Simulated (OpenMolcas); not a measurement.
# C10H18 (decalin) at FNO-MP2/ANO-RCC-VDZ (DKH2, RICD fitting, virtual fraction 0.4), part 2 of 2

OpenMolcas 26.06. The steps go on from the part before.

## Step 3: The distorted shape, same level

Input file job.input:

```
* C10H18 FNO-MP2
>>> EXPORT MOLCAS_PRINT=2
&GATEWAY
Coord
28
bohr
C      4.70622496    -0.12060988     1.13540226
C      3.61407665     2.54904401     1.40890232
C      0.73203644     2.57361045     1.06007777
C     -0.36999515    -0.00125478     1.76212993
C     -3.24239775     0.01206779     2.11802205
C     -4.69461449     0.19297127    -0.36118524
C     -3.94881517    -1.99935670    -2.07089606
C     -1.12458169    -1.87397337    -2.61383327
C      0.47061172    -1.97696344    -0.19910343
C      3.27902821    -1.60406379    -0.88108670
H      6.70273951    -0.00140596     0.62757616
H      4.59425869    -1.12632212     2.93279636
H      4.10156930     3.28242782     3.27417539
H      4.48091292     3.79603649     0.01305612
H      0.26364892     3.01367097    -0.89573207
H     -0.10118161     4.04786139     2.23713149
H      0.43856197    -0.52563488     3.59546662
H     -3.76233700     1.57827280     3.35906189
H     -3.73610193    -1.56522235     2.97097072
H     -4.27037097     1.98023645    -1.29969883
H     -6.72251738     0.14706983     0.01946229
H     -5.00466185    -1.91947797    -3.84287335
H     -4.40541080    -3.78505340    -1.14026263
H     -0.72970451    -0.11862567    -3.62557374
H     -0.56805734    -3.43513281    -3.84510322
H      0.21572547    -3.84858599     0.65027177
H      3.42088995    -0.56677422    -2.65988590
H      4.17914255    -3.43736269    -1.16998803
Basis=ANO-RCC-VDZ
Group=NoSym
RICD
&SEWARD
&SCF
PrOrbitals=0
&MBPT2
FNOMP2=0.4
DoMP2
Frozen=10
```

Command:

```sh
$ export MOLCAS_MEM=1860
$ pymolcas job.input > job.log
```

What it wrote:

```text
--- Start Module: gateway ---

                                              &GATEWAY

                       available to each process: 1.9 GB of memory, 1 thread

++    Symmetry information:
      ---------------------

                    Character Table for C1

                             E
                    a        1  x, y, xy, Rz, z, xz, Ry, yz, Rx, I
--

++    Basis set information:
      ----------------------

      Basis set label: C.ANO-RCC...3S2P.

      Electronic valence basis set:
      ------------------
      Associated Effective Charge   6.000000 au
      Associated Actual Charge      6.000000 au
      Nuclear Model: Point charge

      Shell  nPrim  nBasis  Cartesian Spherical Contaminant
         s      14       3        X
         p       9       2        X

      Basis set label: H.ANO-RCC...2S.

      Electronic valence basis set:
      ------------------
      Associated Effective Charge   1.000000 au
      Associated Actual Charge      1.000000 au
      Nuclear Model: Point charge

      Shell  nPrim  nBasis  Cartesian Spherical Contaminant
         s       8       2        X
--

++    Molecular structure info:
      -------------------------

                    ************************************************
                    **** Cartesian Coordinates / bohr, angstrom ****
                    ************************************************

     Center  Label                x              y              z                     x              y              z
        1      C1               4.706225      -0.120610       1.135402              2.490427      -0.063824       0.600829
        2      C2               3.614077       2.549044       1.408902              1.912487       1.348896       0.745559
        3      C3               0.732036       2.573610       1.060078              0.387377       1.361896       0.560969
[... 24 lines of this table left out ...]
       28      H28              4.179143      -3.437363      -1.169988              2.211507      -1.818974      -0.619131

                    *************************************************
                    **** InterNuclear Distances / bohr, angstrom ****
                    *************************************************

     Atom centers         bohr        angstrom
   19 H19       5 C5      1.859868        0.984200
   15 H15       3 C3      2.058697        1.089415
   16 H16       3 C3      2.062310        1.091328
   12 H12       1 C1      2.062673        1.091519
   28 H28      10 C10
   13 H13       2 C2      2.062703        1.091536
   14 H14       2 C2
   20 H20       6 C6      2.062791        1.091582
   11 H11       1 C1      2.063533        1.091974
   21 H21       6 C6      2.063829        1.092131
[... 84 lines of this table left out ...]
    7 C7        5 C5      4.700193        2.487235
    8 C8        6 C6
   20 H20      18 H18     4.703586        2.489031
   18 H18      17 H17     4.704239        2.489376
   22 H22      21 H21     4.705240        2.489906
[... 65 lines of this table left out ...]
   12 H12       3 C3      5.666863        2.998775
--

            Nuclear Potential Energy            588.24358334 au

--- Stop Module: gateway /rc=_RC_ALL_IS_WELL_ ---

--- Start Module: seward ---

                                              &SEWARD

                       available to each process: 1.9 GB of memory, 1 thread

               SEWARD will generate:
                  Multipole Moment integrals up to order  2
                  Kinetic Energy integrals
                  Nuclear Attraction integrals (point charge)
                  One-Electron Hamiltonian integrals
                  Velocity integrals
                  Relativistic Douglas-Kroll-Hess integrals:
                    - Parametrization         : EXP
                    - DKH order of Hamiltonian: 2
                    - DKH order of Properties : 0
                         - multipole moment operators
                         - electric potential operators
                         - contact operators
                  Orbital angular momentum around ( -0.0568  -0.2134   0.1268 )
                  Velocity quadrupole around ( -0.0568  -0.2134   0.1268 )
                  Atomic mean-field integrals
                  RI decomposed two-electron repulsion integrals stored Cholesky style
                   - acCD auxiliary basis
                   - CD Threshold:   1.00E-04

                   Integrals are discarded if absolute value <: 1.00E-14
                   Integral cutoff threshold is set to       <: 1.00E-16

            Nuclear Potential Energy            588.24358334 au

      Basis set specifications :
      Symmetry species         a
      Basis functions          126

--- Stop Module: seward /rc=_RC_ALL_IS_WELL_ ---
--- Module seward spent 3 seconds ---

--- Start Module: scf ---

                                                &SCF

                       available to each process: 1.9 GB of memory, 1 thread

++    Input section:
      --------------

      Header of the integral files:

      Cartesian coordinates in angstrom:
      -----------------------------------------------------
      No.  Label        X            Y            Z
      -----------------------------------------------------
       1   C1         2.49042700  -0.06382400   0.60082900
       2   C2         1.91248700   1.34889600   0.74555900
       3   C3         0.38737700   1.36189600   0.56096900
[... 24 lines of this table left out ...]
      28   H28        2.21150700  -1.81897400  -0.61913100
      -----------------------------------------------------
      Nuclear repulsion energy =  588.24358334
--

[... 41 lines left out ...]
++ Convergence information
                                   SCF        iterations: Energy and convergence statistics
[... 14 lines left out ...]
       Convergence after  10 Iterations
[... 3 lines left out ...]
 *                                             SCF/KS-DFT Program, Final results                                             *
 *                                                       Final Results                                                       *
[... 62 lines left out ...]
      Total        0.0815   0.0823   0.0767   0.0769   0.0813   0.0718   0.0773   0.0843
--

++    Natural Bond Order analysis
      ---------------------------
      Based on LoProp computed density
      -------------------------------------------------------------------------------------
      Atom A       Atom B       Bond Order
      -------------------------------------------------------------------------------------
      NBO located      1.000 non-bonded electrons on atom C1
      NBO located      1.000 non-bonded electrons on atom C2
      NBO located      1.000 non-bonded electrons on atom C3
      NBO located      1.000 non-bonded electrons on atom C4
      NBO located      1.000 non-bonded electrons on atom C5
      NBO located      1.000 non-bonded electrons on atom C6
      NBO located      1.000 non-bonded electrons on atom C7
      NBO located      1.000 non-bonded electrons on atom C8
      NBO located      0.999 non-bonded electrons on atom C9
      NBO located      1.000 non-bonded electrons on atom C10
      The remaining   36.420 electrons are to be considered as diffuse
--

++    Molecular properties:
      ---------------------

      Charge (e):
                      =   -0.0000
      Dipole Moment (debye):
      Origin of the operator (angstrom)=   -0.0301   -0.1130    0.0671
                   X=  8.5021E-03               Y= -9.8988E-02               Z=  9.5414E-02           Total=  1.3775E-01
      Quadrupole Moment (debye*angstrom):
      Origin of the operator (angstrom)=   -0.0301   -0.1130    0.0671
                  XX= -6.7753E+01              XY=  3.2012E-02              XZ= -3.1461E-01              YY= -6.6863E+01
                  YZ= -5.5279E-01              ZZ= -6.6654E+01
      In traceless form (debye*angstrom)
                  XX= -9.9429E-01              XY=  4.8018E-02              XZ= -4.7191E-01              YY=  3.3974E-01
                  YZ= -8.2919E-01              ZZ=  6.5455E-01
--

--- Stop Module: scf /rc=_RC_ALL_IS_WELL_ ---
--- Module scf spent 4 seconds ---

--- Start Module: mbpt2 ---

                                               &MBPT2

                       available to each process: 1.9 GB of memory, 1 thread

WARNING!
Default frozen orbitals as non valence orbitals is overwritten by user input.
Default values:  10

      Cartesian coordinates in angstrom:
      -----------------------------------------------------
      No.  Label        X            Y            Z
      -----------------------------------------------------
       1   C1         2.49042700  -0.06382400   0.60082900
       2   C2         1.91248700   1.34889600   0.74555900
       3   C3         0.38737700   1.36189600   0.56096900
[... 24 lines of this table left out ...]
      28   H28        2.21150700  -1.81897400  -0.61913100
      -----------------------------------------------------
      Nuclear repulsion energy =  588.24358334

      Contents of RUNFILE file:
      -------------------------

      Symmetry species                           1
                                                 a
      Number of basis functions                126
      Frozen occupied orbitals                  10
      Active occupied orbitals                  29
      Active external orbitals                  87
      Deleted external orbitals                  0

      Reference numbers of frozen occupied orbitals according to the original input sequence
      symmetry species 1                        1  2  3  4  5  6  7  8  9 10

      Energies of the active occupied orbitals

      symmetry species 1                    -1.148530     -1.083013     -1.034942     -0.998639     -0.971544
                                            -0.866145     -0.837180     -0.818013     -0.776584     -0.712012
                                            -0.672744     -0.645948     -0.612329     -0.609755     -0.601470
                                            -0.583139     -0.553498     -0.527965     -0.516610     -0.514495
                                            -0.506084     -0.487953     -0.481582     -0.473651     -0.463529
                                            -0.448096     -0.417235     -0.405999     -0.402881

      Energies of the active external orbitals

      symmetry species 1                     0.093332      0.109366      0.111653      0.120589      0.162024
                                             0.165643      0.174170      0.201127      0.208101      0.240518
                                             0.267812      0.270921      0.289747      0.310772      0.316705
                                             0.331813      0.354434      0.374675      0.402183      0.410313
[... 13 lines of this table left out ...]
                                             2.385293      2.545987

      ********************************************************************************************************
      *                                               Results                                                *
      ********************************************************************************************************

-------------------------------------------------------
 Start FNO-MP2 section
-------------------------------------------------------

 NOs specified:  40% of the total virtual space
 ------------------------------------------------------
    Symm.     Trace     (Full Dmat)     (Partial Dmat)
 ------------------------------------------------------
       1               0.233933E-01      0.204061E-01
 ------------------------------------------------------
   Sum :               0.233933E-01      0.204061E-01
 ------------------------------------------------------

 Secondary orbitals after selection:  34
 Deleted orbitals after selection:    53

 Energies of the active virtual orbitals

 symmetry species 1                          0.485882      0.501159      0.506158      0.535097      0.544951
                                             0.547775      0.555743      0.567585      0.575719      0.587704
                                             0.613449      0.617845      0.636042      0.641740      0.650155
                                             0.660754      0.670285      0.681683      0.716400      0.726118
                                             0.729760      0.737639      0.746247      0.752989      0.755603
                                             0.768217      0.772624      0.788776      0.805970      0.824557
                                             0.838656      0.849344      0.874684      0.925466

-------------------------------------------------------
 End FNO-MP2 section
-------------------------------------------------------

       SCF energy                           =     -389.2186875191 a.u.
       Second-order correlation energy      =       -0.6060725312 a.u.
       ( Opposite-Spin contribution         =       -0.4894728096 )
       ( Same-Spin contribution             =       -0.1050221301 )
       ( Truncation error estimate          =       -0.0115775915 )

       Total energy                         =     -389.8247600504 a.u.

       Reference weight ( Cref**2 )         =        0.80923

::    Total MBPT2 energy                             -389.8247600504

       Zeroth-order energy (E0)             =      325.5426016904 a.u.

       Shanks-type energy S1(E)             =     -389.8252743978 a.u.

--- Stop Module: mbpt2 /rc=_RC_ALL_IS_WELL_ ---

.##################.
.# Happy landing! #.
.##################.

    Timing: Wall=9.48 User=8.96 System=0.50
```

Run time: 9.9 s. Hardware: 1 thread of Arm Neoverse V1, shared host; peak memory 0.085 GiB.

## Step 4: Results

The summary covers parts 1 to 2.

Level: FNO-MP2/ANO-RCC-VDZ (DKH2, RICD fitting, virtual fraction 0.4), 10 core orbitals frozen.

| quantity | value |
| --- | --- |
| first shape: total energy | -389.83628 Eh |
| first shape: dipole moment (mean-field density) | 0.07 D |
| first shape: HOMO energy (Hartree–Fock orbitals) | -10.98 eV |
| first shape: LUMO energy (Hartree–Fock orbitals) | 2.54 eV |
| first shape: HOMO–LUMO gap (Hartree–Fock orbitals) | 13.52 eV |
| first shape: correlation energy (10 core orbitals frozen) | -608.8 mEh |
| distorted shape: total energy | -389.82476 Eh |
| distorted shape: dipole moment (mean-field density) | 0.14 D |
| distorted shape: HOMO energy (Hartree–Fock orbitals) | -10.96 eV |
| distorted shape: LUMO energy (Hartree–Fock orbitals) | 2.54 eV |
| distorted shape: HOMO–LUMO gap (Hartree–Fock orbitals) | 13.50 eV |
| distorted shape: correlation energy (10 core orbitals frozen) | -606.1 mEh |
| energy change with the C5–H19 bond shortened from 1.094 to 0.984 Å | 0.313 eV |

With the C5–H19 bond shortened from 1.094 to 0.984 Å the energy rises by 0.31 eV (7.2 kcal/mol). The first shape isn't relaxed at this level, so the change isn't measured from a minimum. Mulliken charges (first shape) of the mean-field density run from -0.20 on C3 to +0.13 on H15; they depend strongly on the basis. Mulliken charges (distorted shape) of the mean-field density run from -0.20 on C3 to +0.13 on H15; they depend strongly on the basis.
